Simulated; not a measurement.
**EuOs (CsCl type): response to moved atoms and strain**

Aim: move atoms of EuOs (CsCl type) or strain its cell, and read the forces, the stress and the rise in energy. The cell was built by placing the elements on the sites of a structure type; the runs don't test whether it is the stable form.

Computed with an electronic-structure code (DFT PBE, scalar-relativistic, plane waves, PAW, unless a step's input says otherwise).

2 further runs of the same task are left out: 2 that didn't finish. Runs told in other sessions of the task aren't counted.

### 1 The starting structure

It takes space group Pm-3m (No. 221, cubic). Conventional cell: a = 3.456 Å, b = 3.456 Å, c = 3.456 Å, α = 90.00°, β = 90.00°, γ = 90.00°. Eu (site symmetry m-3m) is surrounded by 8 Os at 2.99 Å. Os (site symmetry m-3m) is surrounded by 8 Eu at 2.99 Å.

As a file:

```cif
data_structure
_symmetry_space_group_name_H-M 'Pm-3m'
_symmetry_Int_Tables_number 221
_cell_length_a 3.4561
_cell_length_b 3.4561
_cell_length_c 3.4561
_cell_angle_alpha 90.000
_cell_angle_beta 90.000
_cell_angle_gamma 90.000
_cell_volume 41.28
loop_
_atom_site_label
_atom_site_type_symbol
_atom_site_symmetry_multiplicity
_atom_site_Wyckoff_symbol
_atom_site_fract_x
_atom_site_fract_y
_atom_site_fract_z
_atom_site_occupancy
Eu1 Eu 1 a 0.00000 0.00000 0.00000 1
Os1 Os 1 b 0.50000 0.50000 0.50000 1
```

This cell comes from an earlier session at PBE: 20.641 Å³/atom at 0.05 GPa, on a 10×10×10 mesh.

The changes: atom 2 (Os) moved 0.05 Å along z; atom 1 (Eu) moved 0.08 Å along y; strain e2 = +0.02, atoms carried along; strain e4 = +0.02, atoms carried along; all atoms moved at random (σ = 0.15 Å), cell strained at random (1 %); all atoms moved at random (σ = 0.03 Å), cell strained at random (1 %).

### 2 Atom 2 (Os) moved 0.05 Å along z

Contents of input.yaml:

```yaml
crystal:
  lattice:
    - [3.4560940622, 0.0, 0.0]
    - [0.0, 3.4560940622, 0.0]
    - [0.0, 0.0, 3.4560940622]
  atoms:
    - { symbol: Eu, position: [0.0, 0.0, 0.0], spin: 7.01 }
    - { symbol: Os, position: [0.5, 0.5, 0.5144671988] }
basis:
  ecutwfc: 420
  ecutrho_ratio: 4
kpoints:
  mp_grid: { grid: [10, 10, 10] }
hamiltonian:
  xc: pbe
scf:
  occupations: { method: gaussian, width: 0.05 }
  lower_state_search: "off"
output:
  forces: true
  stress: true
  eigenvalues: true
  populations: true
  write_density: true
  write_potential: true
  elf: true
  volumetric_format: npy
magnetization:
  spin_polarized: true
checkpoint:
  read: start.run
  write: ck
  compress: false
  write_wavefunctions: false
  write_every: 100000
```

start.run holds the converged state of the cell before the atoms were moved.

On the command line:

```
dft run input.yaml --threads 2 --pin off --max-ram 2662MiB --backend cpu --events-out ev --progress --plain --runs-dir out
```

The log of the run:

```text
Warning: checkpoint.read: the run can stay near the saved state's solution: 1 site(s) moved relative to the saved geometry (max |Δs| = 1.447e-2 fractional); the SCF starts from the saved state under `checkpoint.density_extrapolation: transplant`, in force with no word given. A run without `checkpoint.read` takes nothing of the state. A lower free energy from it at the same positions (and U, V and field ramp, if any), with starting moments typed, shows a solution that this start missed, and an equal or higher one rules none out (checkpoint.read, Limitations, in the input reference)
Warning: RAYON_NUM_THREADS=2 ignored (pool sized by the plan → 2); use --threads N
Eu: projections on atomic orbitals take those of the free atom [Kr 4d10] 4f7 5s2 5p6 5d0 6s2, of charge +0.00 (hamiltonian.pseudopotentials.projection_atoms); the dataset's partial waves leave at most 1.0e-3 of an orbital's norm unspanned inside its sphere
Engine: dft, aarch64-unknown-linux-gnu
Pseudopotentials: kind: paw
Pseudopotential: Eu, paw, valence charge 17, recommended cutoff 420 eV (normal), Eu.paw
Pseudopotential: Os, paw, valence charge 16, recommended cutoff 420 eV (normal), Os.paw
Functional definition: PBE
  parameter kappa = 0.804
  parameter beta = 0.06672455060314922
  exchange = pbe_x(kappa = kappa, mu = beta*pi^2/3)
  correlation = pbe_c(beta = beta)
Crystal: 2 atoms, lattice volume = 41.282 Å³
Basis set: ecut = 420 eV, 799 PW (Γ), exchange–correlation on 48×48×48 points (8 copies of the dense FFT grid, shifted against one another)
Bands: 25, of which v1, the nominal top of the filled ones, is band 17 counted from 1 (16 counted from 0)
Symmetry: 8 space group operations
Space group: P4mm (ITA 99), of the structure as read, at distance tolerance 3.5e-5 Å
Magnetic group: BNS 99.163 (UNI 823), of the structure as read, at distance tolerance 3.5e-5 Å
k-points: 126 of 1000 (time reversal used)
Non-local potential: Eu, projectors of the file, l = 0: 3, l = 1: 2, l = 2: 2, l = 3: 3
Non-local potential: Os, projectors of the file, l = 0: 3, l = 1: 2, l = 2: 2, l = 3: 1
PAW form: soft (Blöchl's): semilocal exchange-correlation on the pseudo side does not see the compensation charge
PAW one-centre angular grid: Eu, 590 points (default); XC on 64 Gauss nodes
PAW one-centre angular grid: Os, 590 points (default); XC on 64 Gauss nodes
Initial density: read from a saved state, or passed on in memory by an earlier SCF of this step, an earlier step, the calling program or the single point that the run made first, carried with its atoms to this geometry
Starting moments: Σ|m| = 7.01 μB on 1 of 2 sites; this step starts from the density that it was given
Initial wavefunctions: pseudopotential atomic-orbital guess
Functional: x = pbe(κ = 0.804, μ = 0.2195149727645171), c = pbe(β = 0.06672455060314922)
iter 1 solved again at ethr=2.61e-5 eV; its pass at ethr=3.10e-3 eV (dr2=8.60e-3 eV) is discarded
SCF iter   1: F=—  HF=-20149.882055 eV  |F-HF|=—  |Δ(HF+E_count)|=         —  Δρ=4.00e-3 (↑3.17e-3 ↓4.00e-3)  dr2=8.66e-3  dr2_m=6.56e-4  M=5.783 μB ∫|m|=7.233 μB  β_m=0.30  ethr=2.61e-5  ⟨swp⟩=2.0  Hψ=37648  notcnv=0
preconditioner: auto → Kerker (q_TF=auto, 2.628 Å⁻¹)  [metal: Δε(μ)=0.002 eV  Ē_g=9.432 eV  σ=0.050 eV  W_gap=0.02  n_scr=18 (ndim 8)  ℏωp=27.7 eV  f_vac=0.000  D(μ)=5.46/eV (n_scr^D=80)]
spin=Collinear: Kerker preconditioning applied to the charge; magnetization (m = ρ↑ − ρ↓) channel mixes plain (no charge-response kernel on spin).
SCF iter   2: F=—  HF=-20149.881757 eV  |F-HF|=—  |Δ(HF+E_count)|=   2.98e-4  Δρ=2.95e-3 (↑2.41e-3 ↓2.95e-3)  dr2=5.38e-3  dr2_m=3.88e-4  M=5.790 μB ∫|m|=7.239 μB  β_m=0.65  ethr=2.61e-5  ⟨swp⟩=1.0  Hψ=6300  notcnv=0
SCF iter   3: F=—  HF=-20149.884958 eV  |F-HF|=—  |Δ(HF+E_count)|=   3.20e-3  Δρ=1.20e-2 (↑1.20e-2 ↓2.10e-3)  dr2=6.91e-2  dr2_m=1.33e-2  M=5.718 μB ∫|m|=7.173 μB  β_m=0.26  ethr=1.63e-5  ⟨swp⟩=2.4  Hψ=10756  notcnv=0  recentre
SCF iter   4: F=—  HF=-20149.881368 eV  |F-HF|=—  |Δ(HF+E_count)|=   3.59e-3  Δρ=8.91e-4 (↑7.24e-4 ↓8.91e-4)  dr2=6.67e-4  dr2_m=3.83e-5  M=5.785 μB ∫|m|=7.237 μB  β_m=0.57  ethr=1.63e-5  ⟨swp⟩=2.0  Hψ=9069  notcnv=0
SCF iter   5: F=—  HF=-20149.881336 eV  |F-HF|=—  |Δ(HF+E_count)|=   3.26e-5  Δρ=2.88e-4 (↑2.88e-4 ↓1.22e-4)  dr2=5.37e-5  dr2_m=7.60e-6  M=5.781 μB ∫|m|=7.236 μB  β_m=0.59  ethr=2.02e-6  ⟨swp⟩=1.6  Hψ=7677  notcnv=0
SCF iter   6: F=—  HF=-20149.881332 eV  |F-HF|=—  |Δ(HF+E_count)|=   3.44e-6  Δρ=1.08e-4 (↑1.08e-4 ↓5.55e-5)  dr2=6.32e-6  dr2_m=1.09e-6  M=5.783 μB ∫|m|=7.238 μB  β_m=0.63  ethr=1.63e-7  ⟨swp⟩=2.3  Hψ=8893  notcnv=0
SCF iter   7: F=—  HF=-20149.881332 eV  |F-HF|=—  |Δ(HF+E_count)|=   1.46e-7  Δρ=2.19e-5 (↑2.19e-5 ↓2.15e-5)  dr2=3.80e-7  dr2_m=5.08e-8  M=5.782 μB ∫|m|=7.238 μB  β_m=0.70  ethr=1.91e-8  ⟨swp⟩=1.5  Hψ=7585  notcnv=0
SCF iter   8: F=—  HF=-20149.881333 eV  |F-HF|=—  |Δ(HF+E_count)|=   8.68e-8  Δρ=1.59e-5 (↑1.59e-5 ↓8.33e-6)  dr2=1.28e-7  dr2_m=2.93e-8  M=5.782 μB ∫|m|=7.238 μB  β_m=0.85  ethr=3.03e-10  ⟨swp⟩=10.5  Hψ=44149  notcnv=0
SCF iter   9: F=-20149.881333 eV  HF=-20149.881333 eV  |F-HF|=2.52e-8  |Δ(HF+E_count)|=   1.30e-8  Δρ=7.31e-6 (↑7.31e-6 ↓8.63e-7)  dr2=2.56e-8  dr2_m=5.32e-9  M=5.782 μB ∫|m|=7.238 μB  ethr=3.03e-10  ⟨swp⟩=8.7  Hψ=36303  notcnv=0
SCF 1 converged in 9 iterations: F = -20149.881333 eV  dr2 = 2.56e-8
SCF converged after 9 iterations
Magnetization: 5.7821 μB (19.3910 up, 13.6090 down)
Absolute magnetization: 7.2383 μB (∫|ρ↑−ρ↓|, with the PAW one-centre terms)
Spin contamination: 0.5669 ħ² per cell (⟨S²⟩ above its minimum at these occupations)
Per-site moments (μB) at R_I (Å): [(6.366071971698889, 1.2228475305168534), (-0.6951102285303513, 1.2228475305168534)]
Free energy (F): -20149.881333 eV
Harris-Foulkes:  -20149.881333 eV  (|F-HF|=2.52e-8)
Internal energy: -20149.874526 eV  (E = F + TS)
E sigma→0 (E₀):  -20149.877929 eV
Entropy (-TS):   -0.006806 eV (-3.403 meV/atom)
Fermi energy:    17.550727 eV
--- Per-component energies (eV) ---
  E_band       = -68.697867
  E_kinetic    = 931.672798
  E_local      = -2582.585095  (includes V_loc(G=0)·N_el)
  E_nonlocal   = 443.730485
  E_hartree    = 1022.892545
  E_xc         = -450.942361
  E_vxc        = -495.844339  (∫ρ·V_xc dr)
  E_paw        = -15384.977799  (= ΣΔE_a)
  E_vpaw       = -411.452942  (= ΣTr[D̂ρ^β])
  E_aug_tail   = -0.000056  (compensation charges beyond the density's cutoff)
  E_ewald      = -4129.665044
  E_smearing   = -0.006806  (= −TS)
  E_closure    = 0.000000  (closes the sum)
  Σ components = -20149.881333   (vs F -20149.881333, Δ=0.00e0)
--- Forces (eV/Å), atoms counted from 1 ---
  atom   1  Eu     0.00000000     0.00000000     0.26182341
  atom   2  Os     0.00000000     0.00000000    -0.26181764
  max |Σ_I F_I| component: 5.77e-6 eV/Å
--- Stress (GPa, compression-positive) ---
        0.167236       0.000000      -0.000000
        0.000000       0.167236       0.000000
       -0.000000       0.000000       0.035332
  P = ⅓ Tr σ = 0.1233 GPa (1.233 kbar)
--- Band table (eV; the first three rows and the last of 252) ---
  k-point 0 ↑: bands = ["-67.1953", "-26.5957", "-26.5952", "-26.5952", "-23.2073", "-1.5725", "-1.5725", "-1.5719", "11.5659", "14.2208", "14.2304", "16.9563", "16.9563", "16.9679", "17.0381", "17.0381", "17.0406", "17.0741", "17.2789", "17.2789", "17.2841", "21.3234", "21.3532", "25.3792", "25.3792"]
  k-point 1 ↑: bands = ["-67.1952", "-26.6009", "-26.5948", "-26.5948", "-23.2003", "-1.6584", "-1.5692", "-1.5692", "11.7887", "14.2906", "14.3971", "16.8674", "16.8674", "16.9294", "16.9823", "17.0193", "17.0193", "17.0220", "17.3900", "17.3900", "17.4803", "21.1159", "21.4085", "24.2286", "24.2286"]
  k-point 2 ↑: bands = ["-67.1950", "-26.6145", "-26.5939", "-26.5939", "-23.1819", "-1.8767", "-1.5606", "-1.5606", "12.4144", "14.4859", "14.8399", "16.6957", "16.6957", "16.7656", "16.9741", "17.0324", "17.0408", "17.0408", "17.5616", "17.5616", "17.7863", "20.4978", "21.4600", "22.8269", "22.8269"]
  k-point 125 ↓: bands = ["-67.5293", "-27.0621", "-27.0617", "-27.0617", "-20.1860", "-0.1575", "-0.1575", "-0.1562", "16.3960", "16.3960", "16.4040", "17.3400", "17.3514", "17.3514", "18.3148", "18.3157", "19.5413", "21.4998", "21.4998", "21.5008", "21.6868", "21.6868", "21.6878", "23.1160", "27.6754"]
--- Löwdin populations: 2 sites ---
  site symbol       q [e]    m [muB]
     0     Eu     17.3885     6.5943
     1     Os     15.5502    -0.8176
  spilling = 0.001859 (of n_electrons = 33.000000)
```

It took 16 s on 2 threads of Arm Neoverse V2, shared host; peak memory 0.5 GiB.

Read off: volume 20.641 Å³/atom, pressure 0.12 GPa, a metal on this mesh, spin moments in the atoms' spheres Eu 6.37; Os -0.70 μB.

Forces on the atoms, as numbers:

```csv
atom,x (eV/Å),y (eV/Å),z (eV/Å)
Eu1,0.000,0.000,0.262
Os2,0.000,0.000,-0.262
```

Density in a lattice plane of the grid's cell (edges 3.46 and 3.46 Å, at 0.000 of the third edge), which holds Eu.

Values in e/Å³, 12 rows by 12 columns:
```
10.52  7.74  3.57  1.24  0.32  0.14  0.11  0.14  0.32  1.24  3.57  7.74
 4.67  3.58  1.80  0.69  0.24  0.15  0.13  0.15  0.24  0.69  1.80  3.58
 1.57  1.24  0.69  0.34  0.19  0.16  0.15  0.16  0.19  0.34  0.69  1.24
 0.37  0.32  0.23  0.18  0.17  0.17  0.18  0.17  0.17  0.18  0.23  0.32
 0.14  0.14  0.14  0.15  0.17  0.18  0.19  0.18  0.17  0.15  0.14  0.14
 0.10  0.11  0.12  0.14  0.17  0.18  0.19  0.18  0.17  0.14  0.12  0.11
 0.14  0.14  0.14  0.15  0.16  0.17  0.18  0.17  0.16  0.15  0.14  0.14
 0.36  0.32  0.23  0.18  0.16  0.16  0.16  0.16  0.16  0.18  0.23  0.32
 1.56  1.24  0.69  0.33  0.18  0.14  0.14  0.14  0.18  0.33  0.69  1.24
 4.66  3.58  1.81  0.69  0.23  0.14  0.12  0.14  0.23  0.69  1.81  3.58
10.50  7.74  3.58  1.24  0.32  0.14  0.10  0.14  0.32  1.24  3.58  7.74
14.53 10.51  4.66  1.57  0.37  0.14  0.10  0.14  0.37  1.57  4.66 10.51
```
Columns run along the first of these edges and rows up along the second, over one cell in 12 and 12 even steps from the bottom left corner. Atoms in the plane (fractional): Eu at (0.00, 0.00).

ELF in the same plane.

Values, 12 rows by 12 columns:
```
0.28 0.56 0.79 0.63 0.21 0.09 0.10 0.09 0.21 0.63 0.79 0.56
0.79 0.79 0.74 0.45 0.14 0.13 0.18 0.13 0.14 0.45 0.74 0.79
0.69 0.63 0.46 0.22 0.14 0.23 0.31 0.23 0.14 0.22 0.46 0.63
0.27 0.22 0.14 0.14 0.23 0.35 0.40 0.35 0.23 0.14 0.14 0.22
0.08 0.08 0.12 0.22 0.34 0.41 0.43 0.41 0.34 0.22 0.12 0.08
0.07 0.09 0.17 0.29 0.39 0.43 0.44 0.43 0.39 0.29 0.17 0.09
0.08 0.08 0.12 0.21 0.33 0.40 0.42 0.40 0.33 0.21 0.12 0.08
0.27 0.22 0.14 0.13 0.21 0.32 0.37 0.32 0.21 0.13 0.14 0.22
0.68 0.63 0.47 0.22 0.13 0.20 0.27 0.20 0.13 0.22 0.47 0.63
0.79 0.79 0.75 0.47 0.14 0.11 0.15 0.11 0.14 0.47 0.75 0.79
0.27 0.56 0.79 0.63 0.22 0.08 0.08 0.08 0.22 0.63 0.79 0.56
0.00 0.28 0.79 0.68 0.27 0.08 0.07 0.08 0.27 0.68 0.79 0.28
```
Columns run along the first of these edges and rows up along the second, over one cell in 12 and 12 even steps from the bottom left corner. Atoms in the plane (fractional): Eu at (0.00, 0.00).

Both are smooth fields of the valence electrons: close to the nuclei they are not physical.

Spin density (up less down) in a lattice plane of the grid's cell (edges 3.46 and 3.46 Å, at 0.000 of the third edge), which holds Eu.

Ten even steps from ' ' (0.00 e/Å³) to '@' (16.61 e/Å³):
```
%%**==::..                              ..::==**
====::..                                  ..::==
::....                                      ....
                                                
                                                
                                                
                                                
                                                
                                                
                                                
                                                
                                                
                                                
                                                
                                                
                                                
::....                                      ....
====::..                                  ..::==
%%**==::..                              ..::==**
@@%%++--..                              ..--++%%
```
Columns run along the first of these edges and rows up along the second, over one cell in 24 and 20 even steps from the bottom left corner. Atoms in the plane (fractional): Eu at (0.00, 0.00).

ELF in the plane through atom 1 (Eu) and two of its nearest Os neighbours, 7.2 Å on a side, that atom in the middle and its first bond to the right.

Ten even steps from '0' (0.00) to '9' (0.79):
```
3125899731243246754431268
3159978983244688885432599
3279602994245874686432796
3159978973244788774431599
3225899731244467522432247
4322222101123344334543222
3344332110122222345433443
2466444212689862134225764
6788744226987996224477887
8747864238940498324686378
7877744226997896224578876
5775234312689862134456642
4443345432222210112334433
2223454334432210012222235
7422342356544321379985223
9951344788864423898799523
6962347864885424992069623
9952346887864423898799523
8621344676423421379985213
```
Atoms in the plane (Å from the middle): Os (0.9, 2.8), Os (3.0, 0.0), Eu (-2.0, 2.8), Os (-3.0, 0.0), Eu (0.0, 0.0), Os (-1.0, -2.8), Eu (2.0, -2.8).

### 3 Atom 1 (Eu) moved 0.08 Å along y

Edit input.yaml of step 2 so:

```diff
@@ -6,4 +6,4 @@
   atoms:
-    - { symbol: Eu, position: [0.0, 0.0, 0.0], spin: 7.01 }
-    - { symbol: Os, position: [0.5, 0.5, 0.5144671988] }
+    - { symbol: Eu, position: [0.0, 0.0231475181, 0.0], spin: 7.01 }
+    - { symbol: Os, position: [0.5, 0.5, 0.5] }
 basis:
@@ -23,6 +23,2 @@
   populations: true
-  write_density: true
-  write_potential: true
-  elf: true
-  volumetric_format: npy
 magnetization:
```

start.run holds the converged state of the cell before the atoms were moved.

On the command line:

```
dft run input.yaml --threads 2 --pin off --max-ram 2662MiB --backend cpu --events-out ev --progress --plain --runs-dir out
```

The log of the run (excerpt; [...] marks lines left out):

```text
Warning: checkpoint.read: the run can stay near the saved state's solution: 1 site(s) moved relative to the saved geometry (max |Δs| = 2.315e-2 fractional); the SCF starts from the saved state under `checkpoint.density_extrapolation: transplant`, in force with no word given. A run without [...]
Warning: RAYON_NUM_THREADS=2 ignored (pool sized by the plan → 2); use --threads N
Eu: projections on atomic orbitals take those of the free atom [Kr 4d10] 4f7 5s2 5p6 5d0 6s2, of charge +0.00 (hamiltonian.pseudopotentials.projection_atoms); the dataset's partial waves leave at most 1.0e-3 of an orbital's norm unspanned inside its sphere
[...]
[... 4 set-up lines as earlier in the session ...]
[...]
Crystal: 2 atoms, lattice volume = 41.282 Å³
[...]
SCF converged after 10 iterations
Magnetization: 5.7750 μB (19.3875 up, 13.6125 down)
Absolute magnetization: 7.2424 μB (∫|ρ↑−ρ↓|, with the PAW one-centre terms)
Spin contamination: 0.5715 ħ² per cell (⟨S²⟩ above its minimum at these occupations)
Per-site moments (μB) at R_I (Å): [(6.3614172895680365, 1.2158854436631334), (-0.6979380295206988, 1.2158854436631334)]
Free energy (F): -20149.871146 eV
[...]
E sigma→0 (E₀):  -20149.867756 eV
Entropy (-TS):   -0.006781 eV (-3.390 meV/atom)
Fermi energy:    17.550132 eV
[...]
--- Forces (eV/Å), atoms counted from 1 ---
  atom   1  Eu    -0.00000000    -0.41702893     0.00000000
  atom   2  Os    -0.00000000     0.41703416     0.00000000
[...]
--- Stress (GPa, compression-positive) ---
        0.351557      -0.000000       0.000000
       -0.000000       0.023080       0.000000
        0.000000       0.000000       0.351557
  P = ⅓ Tr σ = 0.2421 GPa (2.421 kbar)
--- Band table (eV; the first three rows and the last of 252) ---
[... band rows left out ...]
[...]
--- Löwdin populations: 2 sites ---
  site symbol       q [e]    m [muB]
     0     Eu     17.3890     6.5931
     1     Os     15.5497    -0.8233
  spilling = 0.001857 (of n_electrons = 33.000000)
```

It took 15 s on 2 threads of Arm Neoverse V2, shared host; peak memory 0.5 GiB.

Read off: volume 20.641 Å³/atom, pressure 0.24 GPa, a metal on this mesh, spin moments in the atoms' spheres Eu 6.36; Os -0.70 μB.

Forces on the atoms, as numbers:

```csv
atom,x (eV/Å),y (eV/Å),z (eV/Å)
Eu1,0.000,-0.417,0.000
Os2,0.000,0.417,0.000
```

### 4 Strain e2 = +0.02, atoms carried along

Contents of input.yaml:

```yaml
crystal:
  lattice:
    - [3.4560940622, 0.0, 0.0]
    - [0.0, 3.5252159434, 0.0]
    - [0.0, 0.0, 3.4560940622]
  atoms:
    - { symbol: Eu, position: [0.0, 0.0, 0.0], spin: 7.01 }
    - { symbol: Os, position: [0.5, 0.5, 0.5] }
basis:
  ecutwfc: 420
  ecutrho_ratio: 4
kpoints:
  mp_grid: { grid: [10, 10, 10] }
hamiltonian:
  xc: pbe
scf:
  occupations: { method: gaussian, width: 0.05 }
output:
  forces: true
  stress: true
  eigenvalues: true
  populations: true
magnetization:
  spin_polarized: true
```

On the command line:

```
dft run input.yaml --threads 2 --pin off --max-ram 2662MiB --backend cpu --events-out ev --progress --plain --runs-dir out
```

The log of the run (excerpt; [...] marks lines left out):

```text
Warning: where an SCF of this run starts from atoms to list the orders of its open shells, Eu (site 0, from 0) starts with 6.32 μB on its 4f shell and 0.68 μB on its 5d shell, in the place of the 7.01 μB that the deck gives it: its open shells can hold no more by Hund's first rule. To [...]
Warning: RAYON_NUM_THREADS=2 ignored (pool sized by the plan → 2); use --threads N
Eu: projections on atomic orbitals take those of the free atom [Kr 4d10] 4f7 5s2 5p6 5d0 6s2, of charge +0.00 (hamiltonian.pseudopotentials.projection_atoms); the dataset's partial waves leave at most 1.0e-3 of an orbital's norm unspanned inside its sphere
[...]
[... 4 set-up lines as earlier in the session ...]
[...]
Crystal: 2 atoms, lattice volume = 42.107 Å³
[...]
SCF converged after 21 iterations
Magnetization: 5.7607 μB (19.3804 up, 13.6196 down)
Absolute magnetization: 7.2866 μB (∫|ρ↑−ρ↓|, with the PAW one-centre terms)
Spin contamination: 0.5974 ħ² per cell (⟨S²⟩ above its minimum at these occupations)
Per-site moments (μB) at R_I (Å): [(6.3871291146444795, 1.2429248557094332), (-0.731790759343688, 1.2429248557094332)]
Free energy (F): -20149.882449 eV
[...]
E sigma→0 (E₀):  -20149.879299 eV
Entropy (-TS):   -0.006300 eV (-3.150 meV/atom)
Fermi energy:    17.140341 eV
[...]
--- Forces (eV/Å), atoms counted from 1 ---
  atom   1  Eu    -0.00000000     0.00000000     0.00000000
  atom   2  Os     0.00000000     0.00000000    -0.00000000
[...]
--- Stress (GPa, compression-positive) ---
       -1.747123       0.000000       0.000000
        0.000000      -2.135269       0.000000
        0.000000       0.000000      -1.747123
  P = ⅓ Tr σ = -1.8765 GPa (-18.765 kbar)
--- Band table (eV; the first three rows and the last of 252) ---
[... band rows left out ...]
[...]
--- Löwdin populations: 2 sites ---
  site symbol       q [e]    m [muB]
     0     Eu     17.3694     6.6085
     1     Os     15.5674    -0.8533
  spilling = 0.001917 (of n_electrons = 33.000000)
```

It took 16 s on 2 threads of Arm Neoverse V2, shared host; peak memory 0.55 GiB.

This gives: volume 21.054 Å³/atom, pressure -1.88 GPa, metallic, spin moments in the atoms' spheres Eu 6.39; Os -0.73 μB.

[end of part 1 of 2]
